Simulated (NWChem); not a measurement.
# the pair CH2AlN···ZnH2S: a chain of runs

Wanted: the energy (singlet CH4AlNSZn, SVWN5/def2-SVP), then the energy (singlet CH2AlN, SVWN5/def2-SVP), then a single-point energy (singlet ZnH2S, SVWN5/def2-SVP), then the energy (singlet CH2AlN, SVWN5/def2-SVP), then a single-point energy (singlet ZnH2S, SVWN5/def2-SVP) of CH4AlNSZn and its partners. 

The calculation is run with NWChem 7.3.0.

**1. Starting point**

The species is CH4AlNSZn (9 atoms), meant as a singlet with charge 0. The two molecules were placed rigidly side by side, at 0.8 times their contact distance; the pair isn't optimised.

Bond lengths: N1–C2 1.154 Å, C2–Al3 1.938 Å, S6–Zn7 2.172 Å, Al3–H4 1.573 Å, Al3–H5 1.572 Å, S6–H8 1.345 Å, Zn7–H9 1.532 Å. Angles: N1–C2–Al3 180.0°, C2–Al3–H4 117.0°, C2–Al3–H5 117.0°, S6–Zn7–H9 179.1°, Zn7–S6–H8 92.7°, H4–Al3–H5 126.1°.

**2. A single-point energy at SVWN5/def2-SVP (run 1)**

Contents of ch4alnszn.nw:

```
START ch4alnszn
TITLE "CH4AlNSZn SVWN5"
memory 2200 mb
charge 0
GEOMETRY units angstroms noautosym nocenter noautoz
  N      1.372320    -1.331260     1.402480
  C      0.704220    -0.683260     0.720080
  Al    -0.417180     0.404740    -0.426320
  H     -1.639680    -0.308160    -1.111920
  H     -0.019680     1.917940    -0.584320
  S     -1.088920     4.072890    -0.467280
  Zn     0.681260     3.659650     0.722060
  H     -0.439670     3.855560    -1.624920
  H      1.916980     3.372240     1.579930
END
BASIS "ao basis" spherical bse
  * library def2-SVP
END
DFT
  xc slater vwn_5
  grid fine
  convergence energy 1e-08
  iterations 100
  mulliken
  print low
END
TASK dft energy
```

On the command line:

```console
$ nwchem ch4alnszn.nw > ch4alnszn.out
```

The program printed, shortened:

```text
[...]
 d= 0,ls=0.0,diis     1  -2508.4644636969 -2.89D+03  1.96D-02  1.00D+00     1.9
[...]
 d= 0,ls=0.0,diis    12  -2508.5798528175 -1.91D-09  3.38D-07  1.10D-09    14.9
         Total DFT energy =    -2508.579852817501
      One electron energy =    -4258.697732086962
           Coulomb energy =     1490.035557562720
    Exchange-Corr. energy =     -122.939826404571
 Nuclear repulsion energy =      383.022148111313
[...]
      Total Density - Mulliken Population Analysis
     ---------------------------------------------
    Atom       Charge   Shell Charges
 -----------   ------   -------------------------------------------------------
    1 N    7     6.97   1.99  1.08  0.56  2.22  1.10  0.03
    2 C    6     6.30   1.98  0.96  0.43  2.00  0.89  0.03
    3 Al  13    12.54   2.00  1.98  1.09  0.10  5.91  0.88  0.47  0.11
    4 H    1     1.08   0.68  0.40  0.01
    5 H    1     1.15   0.68  0.46  0.01
    6 S   16    16.26   2.00  1.98  1.26  0.62  5.92  1.83  2.61  0.04
    7 Zn  30    29.71   2.00  2.00  2.00  1.12  0.05  6.00  6.00  0.63  7.93  1.98  0.00
    8 H    1     0.90   0.68  0.19  0.03
    9 H    1     1.08   0.64  0.43  0.01
[...]
```

It took 16 s on 1 thread of Intel Xeon 6975P-C (Granite Rapids), shared host; peak memory 0.12 GiB.

**3. CH2AlN: the energy at SVWN5/def2-SVP (run 2)**

Contents of ch2aln.nw:

```
START ch2aln
TITLE "CH2AlN"
memory 2200 mb
GEOMETRY units angstrom noautosym nocenter noautoz
  N        1.372320      -1.331260       1.402480
  C        0.704220      -0.683260       0.720080
  Al      -0.417180       0.404740      -0.426320
  H       -1.639680      -0.308160      -1.111920
  H       -0.019680       1.917940      -0.584320
END
BASIS spherical bse
  * library def2-SVP
END
DFT
  xc slater vwn_5
  grid fine
  convergence energy 1e-08
  iterations 100
  mulliken
  noprint "final vectors analysis"
END
TASK dft
```

On the command line:

```console
$ nwchem ch2aln.nw > ch2aln.out
```

The program printed, shortened:

```text
[...]
          Wavefunction type:  closed shell.
          No. of atoms     :     5
          No. of electrons :    28
[...]
          Charge           :     0
          Spin multiplicity:     1
[...]
          AO basis - number of functions:    56
[...]
              XC Information
              --------------
                        Slater Exchange Functional  1.000 local
                      VWN V Correlation Functional  1.000 local
[...]
 d= 0,ls=0.0,diis     1   -334.3693519649 -4.03D+02  2.44D-02  5.97D-01     0.3
[...]
 d= 0,ls=0.0,diis    11   -334.4392307970 -3.04D-09  2.63D-07  2.18D-10     1.8
         Total DFT energy =     -334.439230796981
      One electron energy =     -599.963788835328
           Coulomb energy =      226.218236625702
    Exchange-Corr. energy =      -29.707839162460
 Nuclear repulsion energy =       69.014160575105
[...]
      Total Density - Mulliken Population Analysis
     ---------------------------------------------
    Atom       Charge   Shell Charges
 -----------   ------   -------------------------------------------------------
    1 N    7     6.97   1.99  1.08  0.56  2.22  1.10  0.03
    2 C    6     6.30   1.98  0.96  0.43  2.00  0.90  0.03
    3 Al  13    12.53   2.00  1.98  1.08  0.11  5.91  0.89  0.44  0.11
    4 H    1     1.10   0.68  0.41  0.01
    5 H    1     1.10   0.68  0.41  0.01
[...]
```

Wall time 2.4 s (1 thread of Intel Xeon 6975P-C (Granite Rapids), shared host); peak memory 0.11 GiB.

**4. ZnH2S: a single-point energy at SVWN5/def2-SVP (run 3)**

Contents of h2szn.nw:

```
start h2szn
title "H2SZn"
memory 2200 mb
charge 0
geometry noautosym nocenter noautoz
 S     -1.088920     4.072890    -0.467280
 Zn     0.681260     3.659650     0.722060
 H     -0.439670     3.855560    -1.624920
 H      1.916980     3.372240     1.579930
end
basis spherical bse
 * library def2-SVP
end
dft
 xc slater vwn_5
 mult 1
 grid fine
 convergence energy 1e-08
 maxiter 100
 mulliken
 print low
end
task dft energy
```

On the command line:

```console
$ nwchem h2szn.nw > h2szn.out
```

The program printed, shortened:

```text
[...]
 d= 0,ls=0.0,diis     1  -2174.0937599473 -2.32D+03  2.51D-02  3.89D-01     0.7
[...]
 d= 0,ls=0.0,diis    10  -2174.1383757399 -5.18D-09  9.32D-07  9.83D-09     4.0
         Total DFT energy =    -2174.138375739924
      One electron energy =    -3315.467330656293
           Coulomb energy =     1092.440800917722
    Exchange-Corr. energy =      -93.207204080813
 Nuclear repulsion energy =      142.095358079460
[...]
      Total Density - Mulliken Population Analysis
     ---------------------------------------------
    Atom       Charge   Shell Charges
 -----------   ------   -------------------------------------------------------
    1 S   16    16.28   2.00  1.98  1.26  0.61  5.92  1.83  2.65  0.04
    2 Zn  30    29.70   2.00  2.00  2.00  1.12  0.04  6.00  6.00  0.63  7.93  1.99  0.00
    3 H    1     0.91   0.68  0.20  0.03
    4 H    1     1.11   0.64  0.45  0.01
[...]
```

It took 4.5 s on 1 thread of Intel Xeon 6975P-C (Granite Rapids), shared host; peak memory 0.11 GiB.

**5. CH2AlN among ghost functions: a single-point energy at SVWN5/def2-SVP (with ghost functions) (run 4)**

Contents of work.nw:

```
start work
title "CH2AlN"
memory stack 880 mb heap 220 mb global 1100 mb

geometry noautosym nocenter noautoz
N        1.372320      -1.331260       1.402480
C        0.704220      -0.683260       0.720080
Al      -0.417180       0.404740      -0.426320
H       -1.639680      -0.308160      -1.111920
H       -0.019680       1.917940      -0.584320
bqS     -1.088920     4.072890    -0.467280
bqZn     0.681260     3.659650     0.722060
bqH     -0.439670     3.855560    -1.624920
bqH      1.916980     3.372240     1.579930
end

basis "ao basis" spherical bse
N library def2-SVP
C library def2-SVP
Al library def2-SVP
H library def2-SVP
bqS library S def2-SVP
bqZn library Zn def2-SVP
bqH library H def2-SVP
end

dft
xc slater vwn_5
mult 1
grid fine
convergence energy 1e-08
maxiter 100
mulliken
print low
end

task dft energy
```

On the command line:

```console
$ nwchem work.nw > work.out
```

The program printed, shortened:

```text
[...]
 d= 0,ls=0.0,diis     1   -334.3697748682 -4.03D+02  1.19D-02  6.00D-01     1.3
[...]
 d= 0,ls=0.0,diis    11   -334.4397345738 -3.13D-09  1.30D-07  2.16D-10    11.5
         Total DFT energy =     -334.439734573846
      One electron energy =     -599.957788436469
           Coulomb energy =      226.210365325513
    Exchange-Corr. energy =      -29.706472037995
 Nuclear repulsion energy =       69.014160575105
[...]
      Total Density - Mulliken Population Analysis
     ---------------------------------------------
    Atom       Charge   Shell Charges
 -----------   ------   -------------------------------------------------------
    1 N    7     6.97   1.99  1.08  0.56  2.22  1.09  0.03
    2 C    6     6.30   1.98  0.96  0.43  2.00  0.89  0.03
    3 Al  13    12.54   2.00  1.98  1.09  0.11  5.91  0.89  0.45  0.11
    4 H    1     1.09   0.68  0.41  0.01
    5 H    1     1.09   0.68  0.40  0.01
    6 X    0     0.00   0.00  0.00 -0.00  0.00  0.00 -0.00  0.00  0.00
    7 X    0     0.00  -0.00 -0.00 -0.00 -0.00  0.00  0.00 -0.00 -0.00 -0.00  0.00  0.00
    8 X    0     0.00  -0.00  0.00 -0.00
    9 X    0    -0.00   0.00 -0.00  0.00
[...]
```

Wall time 12 s (1 thread of Intel Xeon 6975P-C (Granite Rapids), shared host); peak memory 0.12 GiB.

**6. ZnH2S among ghost functions: the energy at SVWN5/def2-SVP (with ghost functions) (run 5)**

Contents of h2szn.nw:

```
start h2szn
title "H2SZn SVWN5"
memory total 2200 mb

geometry noautosym nocenter noautoz
S    -1.088920    4.072890   -0.467280
Zn    0.681260    3.659650    0.722060
H    -0.439670    3.855560   -1.624920
H     1.916980    3.372240    1.579930
bqN      1.372320    -1.331260     1.402480
bqC      0.704220    -0.683260     0.720080
bqAl    -0.417180     0.404740    -0.426320
bqH     -1.639680    -0.308160    -1.111920
bqH     -0.019680     1.917940    -0.584320
end

basis spherical bse
S library def2-SVP
Zn library def2-SVP
H library def2-SVP
bqN library N def2-SVP
bqC library C def2-SVP
bqAl library Al def2-SVP
bqH library H def2-SVP
end

dft
xc slater vwn_5
mult 1
grid fine
convergence energy 1e-08
maxiter 100
mulliken
noprint "final vectors analysis"
end

task dft energy
```

On the command line:

```console
$ nwchem h2szn.nw > h2szn.out
```

The program printed, shortened:

```text
[...]
          Wavefunction type:  closed shell.
          No. of atoms     :     9
          No. of electrons :    48
[...]
          Charge           :     0
          Spin multiplicity:     1
[...]
          AO basis - number of functions:   115
[...]
              XC Information
              --------------
                        Slater Exchange Functional  1.000 local
                      VWN V Correlation Functional  1.000 local
[...]
 d= 0,ls=0.0,diis     1  -2174.0996231141 -2.32D+03  1.30D-02  3.92D-01     1.7
[...]
 d= 0,ls=0.0,diis    10  -2174.1445871013 -5.46D-09  5.40D-07  1.18D-08    12.4
         Total DFT energy =    -2174.144587101292
      One electron energy =    -3315.202986368715
           Coulomb energy =     1092.154474459213
    Exchange-Corr. energy =      -93.191433271250
 Nuclear repulsion energy =      142.095358079460
[...]
      Total Density - Mulliken Population Analysis
     ---------------------------------------------
    Atom       Charge   Shell Charges
 -----------   ------   -------------------------------------------------------
    1 S   16    16.24   2.00  1.98  1.27  0.60  5.92  1.83  2.61  0.04
    2 Zn  30    29.69   2.00  2.00  2.00  1.12  0.04  6.00  6.00  0.62  7.93  1.98  0.00
    3 H    1     0.91   0.68  0.20  0.03
    4 H    1     1.10   0.64  0.44  0.01
    5 X    0    -0.00  -0.00  0.00 -0.00  0.00 -0.00 -0.00
    6 X    0     0.00   0.00 -0.00  0.00 -0.00  0.00 -0.00
    7 X    0     0.06   0.00  0.00 -0.01  0.03  0.00 -0.00  0.03  0.00
    8 X    0    -0.00   0.00 -0.00 -0.00
    9 X    0     0.02  -0.00  0.02 -0.00
[...]
```

It took 13 s on 1 thread of Intel Xeon 6975P-C (Granite Rapids), shared host; peak memory 0.12 GiB.

**7. Results**

```
                                                                                                                   quantity           value
                                                                                        run 1, SVWN5/def2-SVP: total energy  -2508.57985 Eh
                                                                                                       CH2AlN: total energy   -334.43923 Eh
                                                                                                      CH2AlN: dipole moment          3.08 D
                                                                                                        ZnH2S: total energy  -2174.13838 Eh
                                                                                 CH2AlN among ghost functions: total energy   -334.43973 Eh
                                                                                  ZnH2S among ghost functions: total energy  -2174.14459 Eh
                                                                                 ZnH2S among ghost functions: dipole moment          1.31 D
              interaction energy of the rigid parts CH2AlN and ZnH2S (parts in their own basis; closest atoms 2.24 Å apart)       -0.061 eV
interaction energy of the rigid parts CH2AlN and ZnH2S (parts in the whole basis, counterpoise; closest atoms 2.24 Å apart)        0.122 eV
```

What this shows: The interaction energy of the rigid parts CH2AlN and ZnH2S (parts in their own basis; closest atoms 2.24 Å apart) is −0.06 eV (−5.9 kJ/mol). Without counterpoise this holds the superposition error of the basis. The interaction energy of the rigid parts CH2AlN and ZnH2S (parts in the whole basis, counterpoise; closest atoms 2.24 Å apart) is 0.12 eV (2.8 kcal/mol): the parts repel at this shape. The basis-set superposition error is 17.6 kJ/mol. It is larger than the uncorrected attraction, which is thus an artefact of the basis. Mulliken charges (CH2AlN) run from -0.30 on C2 to +0.47 on Al3; they depend strongly on the basis. Mulliken charges (ZnH2S) run from -0.28 on S1 to +0.30 on Zn2.
